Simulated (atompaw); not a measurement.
**Tungsten: generating and testing a PAW (atompaw) potential**

Aim: build the potential from the settings below, then test how well it stands in for the atom: scattering, ghost states and the plane-wave cutoff that it needs.

Program: atompaw 4.2.0.5. Reference atom: PBE, scalar-relativistic, spherical and spin-unpolarised. All values are calculated.

### 1 The design

The settings as typed:

```
element                 : tungsten (W, Z = 74)
type                    : PAW
frozen core             : [Xe] 4f14
valence charge          : 6
reference configuration : 5d4 6s2 6p0
partial waves           : 6s (bound): rc 3.00 bohr; 6s channel at 0.15 Ry: rc 3.00 bohr; 6p (bound, empty): rc 3.00 bohr; 6p channel at 0.6 Ry: rc 3.00 bohr; 5d (bound): rc 3.00 bohr; 5d channel at 1.6 Ry: rc 3.00 bohr
local potential         : troulliermartins scheme with l = 3 at 0 Ry, radius 2.25 bohr
core correction         : smooth core density matched at 2.50 bohr
augmentation charge     : sinc compensation charge, radius 2.85 bohr; PAW radius 3.00 bohr; waves and projectors: custom polynom2 7 10 vanderbiltortho
```

An earlier all-electron run gives the scale for the radii.

All-electron outer shells of the reference configuration (PBE, scalar-relativistic, ld1.x):

| shell | level (eV) | outermost node (bohr) | outermost maximum (bohr) |
| --- | --- | --- | --- |
| 5p | -43.20 | 0.57 | 1.09 |
| 4f | -33.21 | – | 0.43 |
| 6s | -5.71 | 1.28 | 2.67 |
| 5d | -4.48 | 0.63 | 1.49 |
| 6p | -1.36 | 1.54 | 3.75 |

### 2 The generation run

W.input reads:

```
W 74
GGA-PBE scalarrelativistic loggrid 2001 logderivrange -2 5 176
6 6 5 4 0 0
6 1 0
5 2 4
0 0 0
c
c
c
c
c
v
c
c
c
c
v
c
c
v
c
2
3.00 2.85 2.25 2.50
y
0.15
n
y
0.6
n
y
1.6
n
custom polynom2 7 10 vanderbiltortho sinc
3 0 troulliermartins
3.00
3.00
3.00
3.00
3.00
3.00
PWSCFOUT
UPFDX 0.0125d0 UPFXMIN -7.d0 UPFZMESH 74.d0
END
```

The run is started by

```
$ atompaw < W.input > W.log
```

The output, the file W (summary file):

```text
 Completed calculations for W (AE)

 Exchange-correlation type: GGA, Perdew-Burke-Ernzerhof

 Radial integration grid is logarithmic 
 r0 =   9.2376146E-05 h =   6.8358348E-03   n =      2001 rmax =   8.0000000E+01

 Scalar relativistic calculation

 AEatom converged in  45 iterations
   nz     =  74.00
   delta  =       2.139770132984E-14

 All Electron Orbital energies:         
  n  l      occupancy      energy
  1  0      2.0000000E+00 -5.1080332E+03
  2  0      2.0000000E+00 -8.8162503E+02
  3  0      2.0000000E+00 -2.0304446E+02
  4  0      2.0000000E+00 -4.1888081E+01
  5  0      2.0000000E+00 -5.8117821E+00
  6  0      2.0000000E+00 -4.1990118E-01
  2  1      6.0000000E+00 -7.7093738E+02
  3  1      6.0000000E+00 -1.7027152E+02
  4  1      6.0000000E+00 -3.1140205E+01
  5  1      6.0000000E+00 -3.1752986E+00
  6  1      0.0000000E+00 -1.0004376E-01
  3  2      1.0000000E+01 -1.3260473E+02
  4  2      1.0000000E+01 -1.7524289E+01
  5  2      4.0000000E+00 -3.2929849E-01
  4  3      1.4000000E+01 -2.4406542E+00

 Total energy
   Total                    :   -32285.02749805246276

 ---
 Completed calculations for W (SC)

 Exchange-correlation type: GGA, Perdew-Burke-Ernzerhof

 Radial integration grid is logarithmic 
 r0 =   9.2376146E-05 h =   6.8358348E-03   n =      2001 rmax =   8.0000000E+01

 Scalar relativistic calculation

 SCatom converged in   4 iterations
   nz     =  74.00
   delta  =       1.661773342897E-14

 Valence Electron Orbital energies:         
  n  l      occupancy      energy
   6  0      2.0000000E+00 -4.1990118E-01
   6  1      0.0000000E+00 -1.0004376E-01
   5  2      4.0000000E+00 -3.2929850E-01

 Total energy
   Total                    :   -32285.02749806414067
   Valence                  :     -654.35083996436879

 PAW parameters: 
       lmax =            2
         rc =    3.0065594024247702     
        irc =         1521
   rc_shape =    2.8660764958839637     
    rc_vloc =    2.2561979879152894     
    rc_core =    2.5169772782546964     
   Vloc: Norm-conserving Troullier-Martins with l= 3;e=   0.0000E+00
   Projector type: improved polynomial pseudization + Vanderbilt ortho.
   Sinc^2 compensation charge shape zeroed at   2.8661E+00

 Number of basis functions     6
 No.   n  nodes  l      Energy         Cp coeff         Occ
  1    6    5    0   -0.4199012E+00  0.2300995E+03  0.2000000E+01
  2  999    6    0    0.1500000E+00  0.2308600E+02  0.0000000E+00
  3    6    4    1   -0.1000438E+00  0.4697130E+03  0.0000000E+00
  4  999    5    1    0.6000000E+00  0.4050411E+02  0.0000000E+00
  5    5    2    2   -0.3292985E+00  0.1133168E+02  0.4000000E+01
  6  999    3    2    0.1600000E+01 -0.3739136E+01  0.0000000E+00

 Eigenvalues of overlap operator (in the basis of projectors):
    1        2.18650196E-01
    2        7.99597988E-01
    3        1.63383945E+00
    4        1.95479287E+02
    5        1.87177419E+03
    6        3.08972571E+04

 Orbital leakage outside PAW augmentation regions
   orb  is_core?  %out_of_sphere
   1 0    T           0.00
   2 0    T           0.00
   3 0    T           0.00
   4 0    T           0.00
   5 0    T           0.02
   6 0    F          50.31
   2 1    T           0.00
   3 1    T           0.00
   4 1    T           0.00
   5 1    T           0.23
   6 1    F          84.11
   3 2    T          -0.00
   4 2    T           0.00
   5 2    F          14.94
   4 3    T           0.01

 Summary of PAW energies
   Total valence energy     :   -654.35086736654284
   Smooth energy            :      2.25254446095387
   One center               :   -656.60341182749676
   Smooth kinetic           :      2.80505845313584
   Vloc energy              :     -0.88646873894786
   Smooth exch-corr         :     -2.61361664837525
   One-center xc            :   -642.75083670448703
```

It took 17 s on 1 thread, shared host.

All-electron and pseudo partial waves u(r) = r·R(r), from the program's wave files:

```csv
r (bohr),5d AE,5d PS
0.115,0.2149,0.0001
0.231,-0.0635,0.0008
0.346,-0.3081,0.0025
0.462,-0.2815,0.0060
0.577,-0.1035,0.0117
0.692,0.1115,0.0202
0.808,0.3092,0.0320
0.923,0.4666,0.0475
1.038,0.5826,0.0671
1.154,0.6622,0.0913
1.269,0.7105,0.1198
1.385,0.7351,0.1531
1.500,0.7416,0.1902
1.615,0.7350,0.2308
1.731,0.7191,0.2743
1.846,0.6971,0.3185
1.962,0.6708,0.3622
2.077,0.6423,0.4025
2.192,0.6125,0.4373
2.308,0.5819,0.4642
2.423,0.5518,0.4805
2.538,0.5221,0.4853
2.654,0.4930,0.4782
2.769,0.4650,0.4612
2.885,0.4378,0.4375
3.000,0.4120,0.4120
```

### 3 Does it scatter like the atom?

Taken from the files of the generation run. The phase is arctan(r·u′/u) with u = r·R, unwrapped, with energies in Ry. A pole is an energy at which the radial function vanishes at the test radius. The pseudo phase is shifted by a multiple of π to meet the all-electron one at the reference energy. Levels narrower than the energy grid can be missing from the poles. Where the grid stepped over a known ghost or core level, its pole and its step of π were put in at the level's energy. The last column is the largest difference on the grid between −1 and +1 Ry.

| channel | radius (bohr) | reference (Ry) | poles AE | poles PS | window around the reference with phases within 0.05 rad (Ry) | largest difference near zero (rad) |
| --- | --- | --- | --- | --- | --- | --- |
| s | 3.01 | -0.42 | 1.03 | 1.03 | below 3.0 | 0.000 |
| p | 3.01 | -0.10 | 2.32 | -0.37, 2.30 | -0.4 to 3.6 | 3.140 |
| d | 3.01 | -0.33 | 0.00, 4.63 | 0.00, 4.67 | the whole range | 0.004 |

Phases (rad) along the scan:

```csv
E (Ry),p AE,p PS,d AE,d PS
-2.00,1.320,4.455,1.323,1.325
-1.52,1.272,4.410,1.274,1.276
-1.04,1.196,4.336,1.166,1.169
-0.56,1.046,4.185,0.515,0.518
-0.08,0.624,0.624,-1.508,-1.508
0.40,-0.550,-0.550,-1.736,-1.735
0.88,-1.202,-1.202,-1.879,-1.878
1.36,-1.409,-1.409,-2.110,-2.109
1.84,-1.508,-1.509,-2.817,-2.815
2.32,-1.570,-1.574,-4.007,-3.999
2.80,-1.619,-1.628,-4.405,-4.398
3.28,-1.666,-1.688,-4.551,-4.545
3.76,-1.719,-1.782,-4.629,-4.623
4.24,-1.794,-2.055,-4.680,-4.675
4.72,-1.930,-3.809,-4.720,-4.717
```

### 4 Cutoff and ghost test in a Bessel basis

This step uses the generator's waves and projectors in a separate script. Basis: spherical Bessel functions vanishing at 20 bohr, q² up to the cutoff; potential fixed at the reference.

All-electron valence levels (Ry): 6s -0.4199, 6p -0.1000, 5d -0.3293. The lowest levels of each channel (Ry) by cutoff; the last column sums, over occupied levels, occupation times the distance from the level at 400 Ry. A positive value at high cutoff is not a bound level.

```csv
cutoff (Ry),s #1,s #2,p #1,p #2,d #1,f #1,Σ f·Δε (mRy)
8,-0.4274,-0.2604,-0.1000,0.0495,-0.3086,0.1093,97.6
10,-1.7186,-0.4194,-0.1000,0.0495,-0.3206,0.1093,35.9
15,-3.5001,-0.4198,-0.1000,0.0495,-0.3269,0.1093,9.7
18,-4.0593,-0.4199,-0.1000,0.0495,-0.3274,0.1093,7.5
25,-4.3360,-0.4199,-0.2075,-0.1000,-0.3287,0.1093,2.3
30,-4.4040,-0.4199,-0.3060,-0.1000,-0.3288,0.1093,2.0
35,-4.4249,-0.4199,-0.3513,-0.1000,-0.3291,0.1093,0.8
40,-4.4278,-0.4199,-0.3636,-0.1000,-0.3291,0.1093,0.7
45,-4.4278,-0.4199,-0.3681,-0.1000,-0.3292,0.1093,0.5
400,-4.4299,-0.4199,-0.3692,-0.1000,-0.3293,0.1093,0.0
```

The sum stays within 10 mRy from 15 Ry and within 1 mRy from 35 Ry. The sum leaves out empty levels, which can need more. Ghost test: ghost states, bound below the all-electron valence or empty levels of the same l: s at -60.3 eV, p at -5.0 eV.

### 5 Results

```
                                                quantity                          value
               cutoffs for 10 and 1 mRy, occupied levels                15 Ry and 35 Ry
                                            bound ghosts  s at -60.27 eV, p at -5.02 eV
largest phase difference near zero energy, channels read                      3.140 rad
         lowest eigenvalue of the overlap (Bessel basis)                      0.425 (s)
        share of valence orbitals outside the PAW sphere      6s 50 %, 6p 84 %, 5d 15 %
                                                UPF file                        written
```

A bound ghost (s, p) makes it unfit for use: electrons can fall into a state that the atom doesn't have. By its cutoff, 15 Ry for the looser tolerance, it is soft on the atom at that tolerance. The slowest occupied level is 5d: taken alone it needs 21 Ry to come within 1 mRy, against 10 Ry for 6s. Of the channels read, p scatters worst near zero energy, by up to 3.14 rad. A step near π is an extra or missing state, not a misfit of shape. The pseudo curves have a pole with no partner nearby in the atom's: p at -0.37 Ry. These are tests on the free atom; a crystal test is still owed.
